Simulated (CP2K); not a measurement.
# CHAlClNO (SMILES O=C=[N][AlH][Cl]) at GFN2-xTB

Aim: the energy change on altering one bond length of CHAlClNO at GFN2-xTB, from 2 runs. 

The calculation is run with CP2K 2026.2.

1 further run of the same task is left out (set aside as unsound or not needed).

## Step 1: Starting point

CHAlClNO: 6 atoms, total charge 0, spin state singlet. SMILES: `O=C=[N][AlH][Cl]`. The coordinates come from a PBE0-D4/def2-TZVP relaxation. This is one conformer, not always the lowest.

Bond lengths: O1–C2 1.164 Å, C2–N3 1.197 Å, N3–Al4 1.756 Å, Al4–Cl5 2.083 Å, Al4–H6 1.562 Å. Angles: O1–C2–N3 179.3°, C2–N3–Al4 173.9°, N3–Al4–Cl5 117.9°, N3–Al4–H6 120.9°, Cl5–Al4–H6 121.2°.

## Step 2: The energy at GFN2-xTB

molecule.inp

```
&GLOBAL
 PROJECT molecule
 RUN_TYPE ENERGY
 PRINT_LEVEL MEDIUM
&END

&FORCE_EVAL
 METHOD QUICKSTEP
 &DFT
  &QS
   METHOD XTB
   EPS_DEFAULT 1.0E-10
   &XTB
    GFN_TYPE TBLITE
    &TBLITE
     METHOD GFN2
    &END
    CHECK_ATOMIC_CHARGES F
   &END
  &END
  &POISSON
   PERIODIC NONE
   POISSON_SOLVER ANALYTIC
  &END
  &SCF
   SCF_GUESS ATOMIC
   EPS_SCF 1.0E-06
   MAX_SCF 150
   ADDED_MOS 4
   &DIAGONALIZATION
    ALGORITHM STANDARD
   &END
   &MIXING
    METHOD DIRECT_P_MIXING
    ALPHA 0.4
   &END
   &SMEAR ON
    METHOD FERMI_DIRAC
    ELECTRONIC_TEMPERATURE [K] 300
   &END
  &END
  &PRINT
   &MOMENTS
    PERIODIC F
    REFERENCE COM
    MAX_MOMENT 1
   &END
   &MO ON
    ENERGIES T
    OCCUPATION_NUMBERS T
    NDIGITS 6
    &EACH
     QS_SCF 0
    &END
    ADD_LAST NUMERIC
   &END
   &HIRSHFELD OFF
   &END
  &END
 &END
 &SUBSYS
  &CELL
   ABC 15 15.2 16.3
   PERIODIC NONE
  &END
  &COORD
   UNIT bohr
   O     -1.1217414    -3.3614448    -4.2923239
   C     -0.8016218    -2.0533764    -2.5541538
   N     -0.4988877    -0.7122378    -0.7589140
   Al     0.2776008     1.2972970     1.7657601
   Cl     3.9499055     2.7057099     1.9375362
   H     -1.7258869     2.0032987     3.8147901
  &END
  &TOPOLOGY
   &CENTER_COORDINATES
   &END
  &END
 &END
&END
```

Started as:

```
$ OMP_NUM_THREADS=1 cp2k.psmp molecule.inp > molecule.out
```

What it wrote:

```text
CP2K| version string:                                       CP2K version 2026.2
[...]
 GLOBAL| Method name                                                        CP2K
[...]
 GLOBAL| Run type                                                         ENERGY
[...]
                             - Atoms:                                          6
[...]
                             - Spherical basis functions:                     31
[...]
 Number of electrons:                                                         26
[...]
  *** SCF run converged in    19 steps ***
[...]
  Fermi energy:                                                -0.29338995246863
[...]
 TB_DIPOLE| Moment [Debye]         -0.51109893       0.76060837       1.36688114
 TB_DIPOLE| Derivative [a.u.]       0.00000000       0.00000000       0.00000000
[...]
 ENERGY| Total FORCE_EVAL ( QS ) energy [hartree]            -15.387973987407673
[...]
```

It took 0.9 s on 1 thread of Intel Xeon 6975P-C (Granite Rapids), shared host; peak memory 0.19 GiB.

## Step 3: The distorted shape, same level

gas.inp

```
&GLOBAL
    PROJECT_NAME gas
    RUN_TYPE ENERGY
    PRINT_LEVEL MEDIUM
&END GLOBAL
&FORCE_EVAL
    METHOD Quickstep
    &DFT
        &QS
            METHOD XTB
            EPS_DEFAULT 1.0E-10
            &XTB
                GFN_TYPE TBLITE
                &TBLITE
                    METHOD GFN2
                &END TBLITE
                CHECK_ATOMIC_CHARGES F
            &END XTB
        &END QS
        &POISSON
            PERIODIC NONE
            POISSON_SOLVER ANALYTIC
        &END POISSON
        &SCF
            SCF_GUESS ATOMIC
            EPS_SCF 1.0E-06
            MAX_SCF 150
            ADDED_MOS 4
            &DIAGONALIZATION
                ALGORITHM STANDARD
            &END DIAGONALIZATION
            &MIXING
                METHOD DIRECT_P_MIXING
                ALPHA 0.4
            &END MIXING
            &SMEAR ON
                METHOD FERMI_DIRAC
                ELECTRONIC_TEMPERATURE [K] 300
            &END SMEAR
        &END SCF
        # extra output
        &PRINT
            &MOMENTS
                PERIODIC F
                REFERENCE COM
                MAX_MOMENT 1
            &END MOMENTS
            &MO ON
                ENERGIES T
                OCCUPATION_NUMBERS T
                NDIGITS 6
                &EACH
                    QS_SCF 0
                &END EACH
                ADD_LAST NUMERIC
            &END MO
            &HIRSHFELD OFF
            &END HIRSHFELD
        &END PRINT
    &END DFT
    &SUBSYS
        # vacuum box
        &CELL
            ABC 15.6 15.2 16.9
            PERIODIC NONE
        &END CELL
        &COORD
            UNIT bohr
            O      0.0803190    -3.7850345    -5.5217098
            C      0.4004386    -2.4769661    -3.7835397
            N      0.7031728    -1.1358274    -1.9882999
            Al     1.4796612     0.8737073     0.5363742
            Cl     5.1519660     2.2821202     0.7081503
            H     -1.7258869     2.0032987     3.8147901
        &END COORD
        &TOPOLOGY
            &CENTER_COORDINATES
            &END CENTER_COORDINATES
        &END TOPOLOGY
    &END SUBSYS
&END FORCE_EVAL
```

Started as:

```
$ OMP_NUM_THREADS=1 cp2k.psmp -i gas.inp -o gas.out
```

What it wrote:

```text
CP2K| version string:                                       CP2K version 2026.2
[...]
 GLOBAL| Method name                                                        CP2K
[...]
 GLOBAL| Run type                                                         ENERGY
[...]
                             - Atoms:                                          6
[...]
                             - Spherical basis functions:                     31
[...]
 Number of electrons:                                                         26
[...]
  *** SCF run converged in    22 steps ***
[...]
  Fermi energy:                                                -0.34538089832002
[...]
 TB_DIPOLE| Moment [Debye]          0.54049158       0.44295809       0.36821611
 TB_DIPOLE| Derivative [a.u.]       0.00000000       0.00000000       0.00000000
[...]
 ENERGY| Total FORCE_EVAL ( QS ) energy [hartree]            -15.319275480363018
[...]
```

Run time: 0.84 s. Hardware: 1 thread of Intel Xeon 6975P-C (Granite Rapids), shared host; peak memory 0.18 GiB.

## Step 4: What came out

Level: GFN2-xTB.

| quantity | value |
| --- | --- |
| first shape: total energy | -15.38797 Eh |
| first shape: dipole moment (from atomic charges alone) | 1.65 D |
| first shape: HOMO energy | -12.03 eV |
| first shape: LUMO energy | -7.09 eV |
| first shape: HOMO–LUMO gap | 4.94 eV |
| distorted shape: total energy | -15.31928 Eh |
| distorted shape: dipole moment (from atomic charges alone) | 0.79 D |
| distorted shape: HOMO energy | -10.81 eV |
| distorted shape: LUMO energy | -8.50 eV |
| distorted shape: HOMO–LUMO gap | 2.31 eV |
| energy change with the Al4–H6 bond stretched from 1.562 to 2.499 Å | 1.869 eV |

**Reading.** With the Al4–H6 bond stretched from 1.562 to 2.499 Å the energy rises by 1.87 eV (43 kcal/mol). The first shape isn't relaxed at this level, so the change isn't measured from a minimum. The dipole (first shape) comes from point charges on the atoms alone, without atomic dipoles, so it is partial. The dipole (distorted shape) comes from point charges on the atoms alone, without atomic dipoles, so it is partial.
